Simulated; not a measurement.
**LuCuSe2 and its elements: formation energy from the elements**

Is LuCuSe2 stable against its elements? Wanted for LuCuSe2 and its elements: a formation energy from the elements.

All numbers are computed with the Python package of the program. Level of theory: DFT PBEsol, plane waves, PAW.

**1. The structure**

LuCuSe2 P3m1: It takes space group P3m1 (No. 156, trigonal). The conventional cell has a = 4.013 Å, b = 4.013 Å, c = 6.353 Å, α = 90.00°, β = 90.00°, γ = 120.00°. Lu (site symmetry 3m) is surrounded by 6 Se at 2.74 to 2.87 Å. Around Cu (site symmetry 3m) lie 4 Se at 2.41 to 2.45 Å. Se (site symmetry 3m) has 3 Cu at 2.45 Å and 3 Lu at 2.87 Å as nearest neighbours. Only part of the 4 independent sites is listed.

Lu P6_3/mmc: It takes space group P6_3/mmc (No. 194, hexagonal). Conventional cell: a = 3.503 Å, b = 3.503 Å, c = 5.551 Å, α = 90.00°, β = 90.00°, γ = 120.00°. Lu (site symmetry -6m2) has 12 Lu at 3.43 to 3.50 Å as nearest neighbours.

Cu Fm-3m: It takes space group Fm-3m (No. 225, cubic). The conventional cell has a = 3.615 Å, b = 3.615 Å, c = 3.615 Å, α = 90.00°, β = 90.00°, γ = 90.00°. Cu (site symmetry m-3m) has 12 Cu at 2.56 Å as nearest neighbours.

Se P3_121: Symmetry: P3_121, No. 152, trigonal system. Conventional cell: a = 4.366 Å, b = 4.366 Å, c = 4.954 Å, α = 90.00°, β = 90.00°, γ = 120.00°. Se (site symmetry 2) is surrounded by 2 Se at 2.37 Å.

No structure file is read: the coordinates are typed or built in the script.

**2. Script**

lucuse2.py

```python
"""Formation energy of LuCuSe2 from the elements, after relaxing atoms and volume at fixed cell shape."""

from collections import Counter
import warnings

import dft as az
import numpy as np

PHASES = {
    "LuCuSe2": (
        [(4.012796, 0.0, 0.0), (-2.006398, 3.475183, 0.0), (0.0, 0.0, 6.353374)],
        [
            ("Lu", (0.0, 0.0, 0.798511)),
            ("Cu", (2 / 3, 1 / 3, 0.188514)),
            ("Se", (1 / 3, 2 / 3, 0.064898)),
            ("Se", (2 / 3, 1 / 3, 0.567276)),
        ],
    ),
    "Lu": (
        [(3.5031, 0.0, 0.0), (-1.75155, 3.033774, 0.0), (0.0, 0.0, 5.5509)],
        [
            ("Lu", (1 / 3, 2 / 3, 0.25)),
            ("Lu", (2 / 3, 1 / 3, 0.75)),
        ],
    ),
    "Cu": (
        [(0.0, 1.8075, 1.8075), (1.8075, 0.0, 1.8075), (1.8075, 1.8075, 0.0)],
        [
            ("Cu", (0.0, 0.0, 0.0)),
        ],
    ),
    "Se": (
        [(4.3662, 0.0, 0.0), (-2.1831, 3.78124, 0.0), (0.0, 0.0, 4.9536)],
        [
            ("Se", (0.2254, 0.0, 1 / 3)),
            ("Se", (0.0, 0.2254, 2 / 3)),
            ("Se", (0.7746, 0.7746, 0.0)),
        ],
    ),
}


def build(vectors, sites):
    crystal = az.Crystal(lattice=az.Lattice.of(vectors))
    for symbol, position in sites:
        crystal = crystal.atom(symbol, position)
    return crystal


def run_phase(name, crystal):
    calc = crystal.calculation()
    calc = calc.functional(az.Functional.PBESOL)
    calc = calc.scf(tolerance=1e-07)
    calc = calc.basis(460)
    calc = calc.kpoints(spacing=0.3).occupations("fermi_dirac", width=0.02)
    calc = calc.stress()
    calc = calc.relax(force_tolerance=0.02, max_steps=60, fix_cell=["shape"])
    return calc.run(threads=1)


def counts(outcome):
    return Counter(site.symbol for site in outcome.lattice.sites)

def formation_energy(outcome, mu):
    n = counts(outcome)
    return (outcome.report["energy_sigma0_ev"] - sum(k * mu[element] for element, k in n.items())) / sum(n.values())


def volume_per_atom(outcome):
    return abs(np.linalg.det(outcome.lattice.cell_ang)) / len(outcome.lattice.sites)


def main() -> None:
    warnings.simplefilter("ignore")

    phases = {name: build(*cell) for name, cell in PHASES.items()}

    done = {}
    for name, crystal in phases.items():
        done[name] = run_phase(name, crystal)
        print(f"{name}: {done[name].report['energy_sigma0_ev']:.4f} eV, {len(done[name].lattice.sites)} atoms")

    # chemical potentials of the elements at zero temperature
    references = {"Lu": "Lu", "Cu": "Cu", "Se": "Se"}
    mu = {element: done[name].report["energy_sigma0_ev"] / len(done[name].lattice.sites) for element, name in references.items()}

    target = done["LuCuSe2"]
    heat = formation_energy(target, mu)
    n = counts(target)
    print("cell content:", dict(n), " volume", round(volume_per_atom(target), 3), "A^3/atom")
    print("formation energy", round(heat, 4), "eV/atom,", round(heat * sum(n.values()), 4), "eV per cell")
    print("bound against the elements" if heat < 0 else "unbound against the elements")


if __name__ == "__main__":
    main()
```

**3. Launch**

Started as:

```sh
$ python lucuse2.py
```

Log:

```text
LuCuSe2: -32053.3068 eV, 4 atoms
Lu: -29222.9803 eV, 2 atoms
Cu: -6588.7808 eV, 1 atoms
Se: -16272.5721 eV, 3 atoms
cell content: {<Element.LU: 'Lu'>: 1, <Element.CU: 'Cu'>: 1, <Element.SE: 'Se'>: 2}  volume 21.5 A^3/atom
formation energy -1.1636 eV/atom, -4.6544 eV per cell
bound against the elements
```

Wall time 53 s (1 thread of Intel Xeon 6975P-C (Granite Rapids), shared host); peak memory 0.54 GiB.

**4. The engine's runs**

From the records of these 4 runs:

```
run             system  space group at the end  energy (eV/atom)  from the elements (meV/atom)  final volume (Å³/atom)  pressure (GPa)  SCF cycles in all  CPU time (s)
  1  LuCuSe2 (4 atoms)                    P3m1        -8013.3267                       -1163.6                   21.50           -0.02                 48            36
  2       Lu (2 atoms)                P6_3/mmc       -14611.4902                           0.0                   27.48           -0.01                 26           5.6
  3        Cu (1 atom)                   Fm-3m        -6588.7808                           0.0                   11.30            0.00                 30           1.6
  4       Se (3 atoms)                  P3_121        -5424.1907                           0.0                   25.86            0.00                 23           9.2
```

Energies are extrapolated to zero smearing width, as in the script. Totals carry meaning only in balanced differences at one level of theory.

**5. Path of the relaxation of run 1**

Step by step:

```csv
step,energy from step 1 (eV/cell),largest force component (eV/Å),pressure (GPa),volume (Å³)
1,0.0000,0.1390,-1.84,88.60
2,-0.0102,0.3871,0.37,85.78
3,-0.0223,0.1073,-0.03,86.05
4,-0.0233,0.0643,-0.01,86.01
5,-0.0238,0.0051,-0.02,86.00
6,-0.0233,0.0049,-0.02,86.00
```

Step 1 is the start. Step 6 repeats the geometry before it on a plane-wave basis chosen anew for that cell, so its energy need not be comparable with the rows above.

|  | before | after | change |
| --- | --- | --- | --- |
| a (Å) | 4.013 | 3.973 | -1.0 % |
| b (Å) | 4.013 | 3.973 | -1.0 % |
| c (Å) | 6.353 | 6.291 | -1.0 % |
| volume (Å³/atom) | 22.15 | 21.50 | -2.9 % |
| shortest distance (Å) | 2.406 | 2.399 | -0.3 % |
| space group (0.01 Å) | P3m1 | P3m1 | same |

The run keeps the 6 symmetry operations of the start, so it could not have lowered the symmetry.

**6. Path of the relaxation of run 2**

Relaxation path:

```
step  E - E(step 1) (eV/cell)  largest force component (eV/Å)  pressure (GPa)  volume (Å³)
   1                   0.0000                          0.0000           -3.32        58.99
   2                  -0.0433                          0.0000            0.64        54.31
   3                  -0.0444                          0.0000           -0.06        55.02
   4                  -0.0445                          0.0000            0.00        54.96
   5                  -0.0441                          0.0000           -0.01        54.96
```

Step 1 is the start. Step 5 repeats the geometry before it on a plane-wave basis chosen anew for that cell, so its energy need not be comparable with the rows above.

|  | before | after | change |
| --- | --- | --- | --- |
| a (Å) | 3.503 | 3.421 | -2.3 % |
| b (Å) | 3.503 | 3.421 | -2.3 % |
| c (Å) | 5.551 | 5.421 | -2.3 % |
| volume (Å³/atom) | 29.50 | 27.48 | -6.8 % |
| shortest distance (Å) | 3.434 | 3.354 | -2.3 % |
| space group (0.01 Å) | P6_3/mmc | P6_3/mmc | same |

Forces and stress were held to the start's 24 operations: a distortion of lower symmetry was not tested.

**7. Results**

```
                                   quantity           value
                              runs compared               4
energy of LuCuSe2 (run 1) from the elements  -1164 meV/atom
```

LuCuSe2 lies 1164 meV/atom below its elements, which says nothing yet of competing compounds. In run 1, the volume shrank by 2.9 % over 4 moves, and the space group stayed P3m1. In run 2, the volume shrank by 6.8 % over 3 moves, and the space group stayed P6_3/mmc. What to keep in mind:
- The run is spin-unpolarised.
- For the metals among these cells the mesh is coarse, so their volumes and pressures are rough.
- The program warned that this SCF threshold is loose for forces or stresses.
- Atoms and volume are relaxed with the cell's shape held, which in cells of lower than cubic symmetry can hide stresses and shift volumes.
- The compound is the structure given, not necessarily its lowest; energies are at zero temperature, with no correction for gases. A semilocal functional's error on such energies is often 0.05 to 0.1 eV an atom, and 0.1 to 0.3 eV against gases such as O2 or F2. Whether this is the phase that is stable at ambient conditions was not tested.
